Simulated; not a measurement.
# AlGa2: properties of a relaxed candidate, part 2 of 3

Aim: for this structure of AlGa2, see whether it has a gap, which orbitals make up the states near it and how charge is shared, tighten the relaxation and test it by its phonons.

DFT PBE, scalar-relativistic, plane waves, PAW. Earlier steps stand in the parts before.

## Step 3: Tight relaxation for the response runs, on the response runs' mesh and smearing

Contents of input.yaml:

```yaml
crystal:
  lattice:
    - [0.0, 3.1185466685, 3.1185466685]
    - [3.1185466685, 0.0, 3.1185466685]
    - [3.1185466685, 3.1185466685, 0.0]
  atoms:
    - { symbol: Al, position: [0.0, 0.0, 0.0] }
    - { symbol: Ga, position: [0.25, 0.25, 0.25] }
    - { symbol: Ga, position: [0.75, 0.75, 0.75] }
basis:
  ecutwfc: 420
kpoints:
  mp_grid: { grid: [14, 14, 14] }
hamiltonian:
  xc: pbe
scf:
  occupations: { method: fermi_dirac, width: 0.15 }
output:
  forces: true
  stress: true
  eigenvalues: true
relax:
  adjacent_minimum: "off"
  f_tol: 0.001
  max_steps: 60
  cell: { stress_tol: 0.01 }
```

Run with:

```sh
dft run input.yaml --threads 1 --pin off --max-ram 2560MiB --backend cpu --events-out ev --progress --plain --runs-dir out
```

Output:

```text
Warning: RAYON_NUM_THREADS=1 ignored (pool sized by the plan → 1); use --threads N
Engine: dft, x86_64-unknown-linux-gnu
Pseudopotentials: kind: paw
Pseudopotential: Al, paw, valence charge 3, recommended cutoff 420 eV (normal), Al.paw
Pseudopotential: Ga, paw, valence charge 13, recommended cutoff 420 eV (normal), Ga.paw
Functional definition: PBE
  parameter kappa = 0.804
  parameter beta = 0.06672455060314922
  exchange = pbe_x(kappa = kappa, mu = beta*pi^2/3)
  correlation = pbe_c(beta = beta)
Crystal: 3 atoms, lattice volume = 60.658 Å³
Basis set: ecut = 420 eV, 1243 PW (Γ), exchange–correlation on 60×60×60 points (8 copies of the dense FFT grid, shifted against one another)
Bands: 19, of which v1, the nominal top of the filled ones, is band 15 counted from 1 (14 counted from 0)
Symmetry: 48 space group operations
Space group: Fm-3m (ITA 225), of the structure as read, at distance tolerance 3.9e-5 Å
k-points: 104 of 2744
Non-local potential: Al, projectors of the file, l = 0: 2, l = 1: 2, l = 2: 1
Non-local potential: Ga, projectors of the file, l = 0: 2, l = 1: 2, l = 2: 3, l = 3: 1
PAW form: soft (Blöchl's): semilocal exchange-correlation on the pseudo side does not see the compensation charge
PAW one-centre angular grid: Al, 110 points (default); XC on 64 Gauss nodes
PAW one-centre angular grid: Ga, 590 points (default); XC on 64 Gauss nodes
Initial density: superposition of atomic densities (neutral atoms: chi_scale 0, normalization atom), corrected by the library's trained network
Initial wavefunctions: pseudopotential atomic-orbital guess
Functional: x = pbe(κ = 0.804, μ = 0.2195149727645171), c = pbe(β = 0.06672455060314922)
SCF iter   1: F=—  HF=-8103.430414 eV  |F-HF|=—  |Δ(HF+E_count)|=         —  Δρ=1.09e-3  dr2=5.42e-4  ethr=1.77e-3  ⟨swp⟩=5.1  Hψ=9146  notcnv=0
preconditioner: auto → LDOS  [metal: Δε(μ)=0.065 eV  Ē_g=14.932 eV  σ=0.150 eV  W_gap=0.11  n_scr=14 (ndim 8)  ℏωp=25.7 eV  f_vac=0.020  D(μ)=1.12/eV (n_scr^D=8)  β→1.0]
SCF iter   2: F=—  HF=-8103.430896 eV  |F-HF|=—  |Δ(HF+E_count)|=   4.82e-4  Δρ=1.63e-3  dr2=9.15e-4  ethr=1.87e-6  ⟨swp⟩=2.0  Hψ=4390  notcnv=0
SCF iter   3: F=—  HF=-8103.430135 eV  |F-HF|=—  |Δ(HF+E_count)|=   7.61e-4  Δρ=1.61e-4  dr2=1.57e-5  ethr=1.87e-6  ⟨swp⟩=2.0  Hψ=3505  notcnv=0
SCF iter   4: F=—  HF=-8103.430176 eV  |F-HF|=—  |Δ(HF+E_count)|=   4.08e-5  Δρ=4.02e-5  dr2=8.28e-7  ethr=5.42e-8  ⟨swp⟩=2.0  Hψ=2494  notcnv=0
SCF iter   5: F=—  HF=-8103.430176 eV  |F-HF|=—  |Δ(HF+E_count)|=   3.69e-7  Δρ=2.84e-5  dr2=2.44e-7  ethr=2.85e-9  ⟨swp⟩=2.0  Hψ=2523  notcnv=0
SCF iter   6: F=-8103.430176 eV  HF=-8103.430176 eV  |F-HF|=2.34e-9  |Δ(HF+E_count)|=   1.24e-7  Δρ=1.90e-6  dr2=1.26e-9  ethr=3.45e-10  ⟨swp⟩=5.0  Hψ=8785  notcnv=0
SCF 1 converged in 6 iterations: F = -8103.430176 eV  dr2 = 1.26e-9
relax step   1: F+E_penalty+E_count = -8103.43017585 eV  Δ(F+E_penalty+E_count) = +0.000e0 eV  max|allowed force component| = 2.313e-18 eV/Å  Δτ_max = 0.0000 Å  P = +0.166 GPa  Ω = 60.658 Å³  (6 SCF iters, dr2 threshold 1.00e-7 eV, accepted)
Crystal: 3 atoms, lattice volume = 60.844 Å³
Initial density: handed on by an earlier stage of this run
Initial wavefunctions: those handed on with the density
iter 1 solved again at ethr=4.44e-8 eV; its pass at ethr=3.10e-3 eV (dr2=1.29e-5 eV) is discarded
SCF iter   1: F=—  HF=-8103.430201 eV  |F-HF|=—  |Δ(HF+E_count)|=         —  Δρ=1.03e-4  dr2=7.99e-6  ethr=4.44e-8  ⟨swp⟩=2.0  Hψ=10712  notcnv=0
preconditioner: auto → LDOS  [metal: Δε(μ)=0.063 eV  Ē_g=14.916 eV  σ=0.150 eV  W_gap=0.10  n_scr=14 (ndim 8)  ℏωp=25.6 eV  f_vac=0.014  D(μ)=1.12/eV (n_scr^D=8)  β→1.0]
SCF iter   2: F=—  HF=-8103.430227 eV  |F-HF|=—  |Δ(HF+E_count)|=   2.61e-5  Δρ=7.05e-5  dr2=1.87e-6  ethr=2.75e-8  ⟨swp⟩=2.0  Hψ=3498  notcnv=0
SCF iter   3: F=—  HF=-8103.430226 eV  |F-HF|=—  |Δ(HF+E_count)|=   7.67e-7  Δρ=3.76e-5  dr2=5.33e-7  ethr=6.46e-9  ⟨swp⟩=2.0  Hψ=3513  notcnv=0
SCF iter   4: F=—  HF=-8103.430226 eV  |F-HF|=—  |Δ(HF+E_count)|=   4.81e-7  Δρ=1.48e-5  dr2=9.08e-8  ethr=1.84e-9  ⟨swp⟩=2.0  Hψ=3016  notcnv=0
SCF iter   5: F=-8103.430225 eV  HF=-8103.430225 eV  |F-HF|=8.69e-9  |Δ(HF+E_count)|=   6.89e-8  Δρ=3.15e-6  dr2=3.82e-9  ethr=2.36e-10  ⟨swp⟩=4.0  Hψ=6961  notcnv=0
SCF 2 converged in 5 iterations: F = -8103.430225 eV  dr2 = 3.82e-9
relax step   2: F+E_penalty+E_count = -8103.43022547 eV  Δ(F+E_penalty+E_count) = -4.962e-5 eV  max|allowed force component| = 8.789e-17 eV/Å  Δτ_max = 0.0000 Å  P = +0.010 GPa  Ω = 60.844 Å³  energy of the carried Pulay correction = -5.224e-5 eV  (5 SCF iters, dr2 threshold 6.85e-8 eV, accepted)
Initial wavefunctions: pseudopotential atomic-orbital guess (no wavefunctions were taken with the density)
iter 1 solved again at ethr=4.24e-7 eV; its pass at ethr=3.10e-3 eV (dr2=1.23e-4 eV) is discarded
SCF iter   1: F=—  HF=-8103.430253 eV  |F-HF|=—  |Δ(HF+E_count)|=         —  Δρ=4.65e-6  dr2=5.60e-9  ethr=4.24e-7  ⟨swp⟩=2.6  Hψ=13643  notcnv=0
eigensolver tolerance schedule: the retry pair's looser diagonalisation over-reported the residual by 21943.70 of it (diagonalisation noise at an unbounded share of the residual, at the tolerance the schedule requests for it); recorded, not acted on — ethr = c·dr2/N_el stays at c = 1.0e-1
preconditioner: auto → LDOS  [metal: Δε(μ)=0.063 eV  Ē_g=14.914 eV  σ=0.150 eV  W_gap=0.10  n_scr=14 (ndim 8)  ℏωp=25.6 eV  f_vac=0.014  D(μ)=1.12/eV (n_scr^D=8)  β→1.0]
SCF iter   2: F=—  HF=-8103.430279 eV  |F-HF|=—  |Δ(HF+E_count)|=   2.63e-5  Δρ=1.96e-6  dr2=1.34e-9  ethr=1.93e-11  ⟨swp⟩=3.1  Hψ=5026  notcnv=0
SCF iter   3: F=—  HF=-8103.430279 eV  |F-HF|=—  |Δ(HF+E_count)|=  6.28e-10  Δρ=1.84e-6  dr2=1.24e-9  ethr=4.63e-12  ⟨swp⟩=2.0  Hψ=3521  notcnv=0
SCF iter   4: F=—  HF=-8103.430279 eV  |F-HF|=—  |Δ(HF+E_count)|=   1.41e-9  Δρ=1.98e-7  dr2=1.64e-11  ethr=4.28e-12  ⟨swp⟩=2.0  Hψ=3486  notcnv=0
SCF iter   5: F=-8103.430279 eV  HF=-8103.430279 eV  |F-HF|=9.09e-13  |Δ(HF+E_count)|=  9.09e-13  Δρ=1.89e-8  dr2=3.38e-13  ethr=1.00e-12  ⟨swp⟩=4.0  Hψ=8484  notcnv=0
SCF 3 converged in 5 iterations: F = -8103.430279 eV  dr2 = 3.38e-13
relax step   3: F+E_penalty+E_count = -8103.43027942 eV  Δ(F+E_penalty+E_count) = -5.395e-5 eV  max|allowed force component| = 8.789e-17 eV/Å  Δτ_max = 0.0000 Å  P = +0.010 GPa  Ω = 60.844 Å³  stress off target by 1.02e-2 GPa  SCF on the basis re-selected at this cell (its energy is not comparable with the rows above)  (5 SCF iters)
basis re-selected at this cell: Δ(F+E_penalty+E_count) = -5.395e-5 eV, ΔP = +0.000 GPa vs the last step (what re-selecting the basis moved, of the pressure what is left beyond the Pulay correction that the steps carried, after the strain that the cell walked since its last selection, with what the two solves' SCF thresholds leave and, on support functions, any second-order correction that the steps lacked; it is no measure of the basis error at this ecutwfc). This SCF's stress stands 1.02e-2 GPa from its target on what of the cell is left free (relax.cell.stress_tol is 1.00e-2 GPa) and its largest allowed force component is 8.79e-17 eV/Å (relax.f_tol is 1.00e-3 eV/Å): not within both, so this SCF does not close the relaxation
Crystal: 3 atoms, lattice volume = 60.857 Å³
iter 1 solved again at ethr=1.77e-10 eV; its pass at ethr=3.10e-3 eV (dr2=5.12e-8 eV) is discarded
SCF iter   1: F=—  HF=-8103.430250 eV  |F-HF|=—  |Δ(HF+E_count)|=         —  Δρ=6.78e-6  dr2=3.21e-8  ethr=1.77e-10  ⟨swp⟩=2.0  Hψ=10686  notcnv=0
preconditioner: auto → LDOS  [metal: Δε(μ)=0.062 eV  Ē_g=14.913 eV  σ=0.150 eV  W_gap=0.10  n_scr=14 (ndim 8)  ℏωp=25.6 eV  f_vac=0.014  D(μ)=1.12/eV (n_scr^D=8)  β→1.0]
SCF iter   2: F=—  HF=-8103.430276 eV  |F-HF|=—  |Δ(HF+E_count)|=   2.69e-5  Δρ=4.77e-6  dr2=8.07e-9  ethr=1.11e-10  ⟨swp⟩=2.0  Hψ=3510  notcnv=0
SCF iter   3: F=—  HF=-8103.430276 eV  |F-HF|=—  |Δ(HF+E_count)|=   3.38e-9  Δρ=2.46e-6  dr2=2.49e-9  ethr=2.78e-11  ⟨swp⟩=2.0  Hψ=3510  notcnv=0
SCF iter   4: F=—  HF=-8103.430276 eV  |F-HF|=—  |Δ(HF+E_count)|=   2.08e-9  Δρ=1.05e-6  dr2=4.62e-10  ethr=8.58e-12  ⟨swp⟩=2.0  Hψ=3016  notcnv=0
SCF iter   5: F=-8103.430276 eV  HF=-8103.430276 eV  |F-HF|=4.27e-11  |Δ(HF+E_count)|=  3.47e-10  Δρ=2.27e-7  dr2=1.93e-11  ethr=1.00e-12  ⟨swp⟩=4.0  Hψ=6976  notcnv=0
SCF 4 converged in 5 iterations: F = -8103.430276 eV  dr2 = 1.93e-11
relax step   4: F+E_penalty+E_count = -8103.43027639 eV  Δ(F+E_penalty+E_count) = +3.030e-6 eV  max|allowed force component| = 8.789e-17 eV/Å  Δτ_max = 0.0000 Å  P = +0.000 GPa  Ω = 60.857 Å³  energy of the carried Pulay correction = -3.421e-6 eV  (5 SCF iters, dr2 threshold 2.59e-10 eV, accepted)
iter 1 solved again at ethr=4.18e-7 eV; its pass at ethr=3.10e-3 eV (dr2=1.21e-4 eV) is discarded
SCF iter   1: F=—  HF=-8103.430251 eV  |F-HF|=—  |Δ(HF+E_count)|=         —  Δρ=1.40e-6  dr2=8.15e-10  ethr=4.18e-7  ⟨swp⟩=2.6  Hψ=13646  notcnv=0
eigensolver tolerance schedule: the retry pair's looser diagonalisation over-reported the residual by 148903.07 of it (diagonalisation noise at an unbounded share of the residual, at the tolerance the schedule requests for it); recorded, not acted on — ethr = c·dr2/N_el stays at c = 1.0e-1
SCF iter   2: F=—  HF=-8103.430282 eV  |F-HF|=—  |Δ(HF+E_count)|=   3.04e-5  Δρ=3.38e-6  dr2=4.05e-9  ethr=2.81e-12  ⟨swp⟩=3.0  Hψ=5188  notcnv=0
SCF iter   3: F=—  HF=-8103.430282 eV  |F-HF|=—  |Δ(HF+E_count)|=   2.87e-9  Δρ=1.11e-6  dr2=4.85e-10  ethr=2.81e-12  ⟨swp⟩=2.0  Hψ=3513  notcnv=0
SCF iter   4: F=—  HF=-8103.430282 eV  |F-HF|=—  |Δ(HF+E_count)|=  9.46e-11  Δρ=7.18e-7  dr2=1.92e-10  ethr=1.67e-12  ⟨swp⟩=1.0  Hψ=1976  notcnv=0
SCF iter   5: F=-8103.430282 eV  HF=-8103.430282 eV  |F-HF|=1.82e-12  |Δ(HF+E_count)|=  8.55e-11  Δρ=1.51e-8  dr2=7.46e-14  ethr=1.00e-12  ⟨swp⟩=4.0  Hψ=9950  notcnv=0
SCF 5 converged in 5 iterations: F = -8103.430282 eV  dr2 = 7.46e-14
relax step   5: F+E_penalty+E_count = -8103.43028178 eV  Δ(F+E_penalty+E_count) = -5.388e-6 eV  max|allowed force component| = 8.558e-17 eV/Å  Δτ_max = 0.0000 Å  P = +0.000 GPa  Ω = 60.857 Å³  stress off target by 4.22e-5 GPa  SCF on the basis re-selected at this cell (its energy is not comparable with the rows above)  (5 SCF iters)
basis re-selected at this cell: Δ(F+E_penalty+E_count) = -5.388e-6 eV, ΔP = -0.000 GPa vs the last step (what re-selecting the basis moved, of the pressure what is left beyond the Pulay correction that the steps carried, after the strain that the cell walked since its last selection, with what the two solves' SCF thresholds leave and, on support functions, any second-order correction that the steps lacked; it is no measure of the basis error at this ecutwfc). This SCF's stress stands 4.22e-5 GPa from its target on what of the cell is left free (relax.cell.stress_tol is 1.00e-2 GPa) and its largest allowed force component is 8.56e-17 eV/Å (relax.f_tol is 1.00e-3 eV/Å): within both
SCF converged after 5 iterations
Free energy (F): -8103.430282 eV
Harris-Foulkes:  -8103.430282 eV  (|F-HF|=1.82e-12)
Internal energy: -8103.345801 eV  (E = F + TS)
E sigma→0 (E₀):  -8103.388041 eV
Entropy (-TS):   -0.084481 eV (-28.160 meV/atom)
Fermi energy:    7.642591 eV
--- Per-component energies (eV) ---
  E_band       = -112.405804
  E_kinetic    = 251.501660
  E_local      = -4120.322511  (includes V_loc(G=0)·N_el)
  E_nonlocal   = 854.734787
  E_hartree    = 1930.644273
  E_xc         = -177.778032
  E_vxc        = -144.341179  (∫ρ·V_xc dr)
  E_paw        = -4438.633325  (= ΣΔE_a)
  E_vpaw       = -815.266892  (= ΣTr[D̂ρ^β])
  E_aug_tail   = -0.000210  (compensation charges beyond the density's cutoff)
  E_ewald      = -2403.492442
  E_smearing   = -0.084481  (= −TS)
  E_closure    = -0.000000  (closes the sum)
  Σ components = -8103.430282   (vs F -8103.430282, Δ=0.00e0)
--- Forces (eV/Å), atoms counted from 1 ---
  atom   1  Al    -0.00000000    -0.00000000    -0.00000000
  atom   2  Ga     0.00000000     0.00000000     0.00000000
  atom   3  Ga    -0.00000000    -0.00000000    -0.00000000
  max |Σ_I F_I| component: 4.21e-30 eV/Å
--- Stress (GPa, compression-positive) ---
        0.000042       0.000000      -0.000000
        0.000000       0.000042       0.000000
       -0.000000      -0.000000       0.000042
  P = ⅓ Tr σ = 0.0000 GPa (0.000 kbar)
--- Band table (eV; the first three rows and the last of 104) ---
  k-point 0: bands = ["-7.2402", "-7.2402", "-7.2036", "-7.2036", "-7.2036", "-7.0648", "-7.0648", "-7.0648", "-6.9832", "-6.9832", "-2.8027", "6.8511", "7.8787", "7.8787", "7.8787", "9.1455", "9.1455", "9.1455", "11.0708"]
  k-point 1: bands = ["-7.2372", "-7.2372", "-7.2024", "-7.2014", "-7.2014", "-7.0662", "-7.0661", "-7.0661", "-6.9865", "-6.9865", "-2.7453", "6.2379", "7.7806", "7.7806", "7.9409", "9.2541", "9.2541", "9.3595", "11.5227"]
  k-point 2: bands = ["-7.2284", "-7.2284", "-7.1986", "-7.1952", "-7.1952", "-7.0707", "-7.0702", "-7.0702", "-6.9965", "-6.9965", "-2.5733", "5.1510", "7.5813", "7.5813", "7.7687", "9.4284", "9.4284", "9.8287", "12.5010"]
  k-point 103: bands = ["-7.1963", "-7.1899", "-7.1765", "-7.1595", "-7.1201", "-7.1182", "-7.0940", "-7.0793", "-7.0661", "-7.0395", "1.0965", "1.6151", "1.8589", "4.0616", "8.2707", "9.8372", "10.9531", "12.4016", "14.4318"]
--- Relaxed structure (3 steps of the walk, 3 accepted, 2 SCFs on fresh bases) ---
  F+E_penalty+E_count = -8103.43028178 eV   max|allowed force component| = 8.558e-17 eV/Å   (the final SCF, on the basis selected at the relaxed cell)
  cell:  # Å, volume = 60.8565 Å³
    - [3.5667604230269136e-34, 3.1219483149071423, 3.1219483149071423]
    - [3.1219483149071423, 3.8215290246716924e-34, 3.1219483149071423]
    - [3.1219483149071423, 3.1219483149071423, -3.821529024671693e-35]
  atoms:
    - { symbol: Al, position: [-8.459525316271268e-35, 2.6697824690790465e-35, 6.958476408133707e-35] }
    - { symbol: Ga, position: [0.25, 0.25, 0.25] }
    - { symbol: Ga, position: [0.7499999999999999, 0.7499999999999999, 0.7499999999999999] }
```

It took 40 s on 1 thread of AMD EPYC 7R43 (Zen 3), shared host; peak memory 0.45 GiB.

Relaxation path:

```csv
step,E - E(step 1) (eV/cell),largest force component (eV/Å),pressure (GPa),volume (Å³)
1,0.0000,0.0000,0.17,60.66
2,0.0000,0.0000,0.01,60.84
3,-0.0001,0.0000,0.01,60.84
4,-0.0001,0.0000,0.00,60.86
5,-0.0001,0.0000,0.00,60.86
```

Step 1 is the start. Steps 3, 5 each repeat the geometry before them on a plane-wave basis chosen anew, so the energy can jump there without any move.

Lengths and angles in the start's conventional setting:

|  | before | after | change |
| --- | --- | --- | --- |
| a (Å) | 6.237 | 6.244 | +0.1 % |
| b (Å) | 6.237 | 6.244 | +0.1 % |
| c (Å) | 6.237 | 6.244 | +0.1 % |
| volume (Å³/atom) | 20.22 | 20.29 | +0.3 % |
| shortest distance (Å) | 2.701 | 2.704 | +0.1 % |
| space group (0.01 Å) | Fm-3m | Fm-3m | same |

The run keeps the 48 symmetry operations of the start, so it could not have lowered the symmetry.

(Part 2 of 3 ends here.)
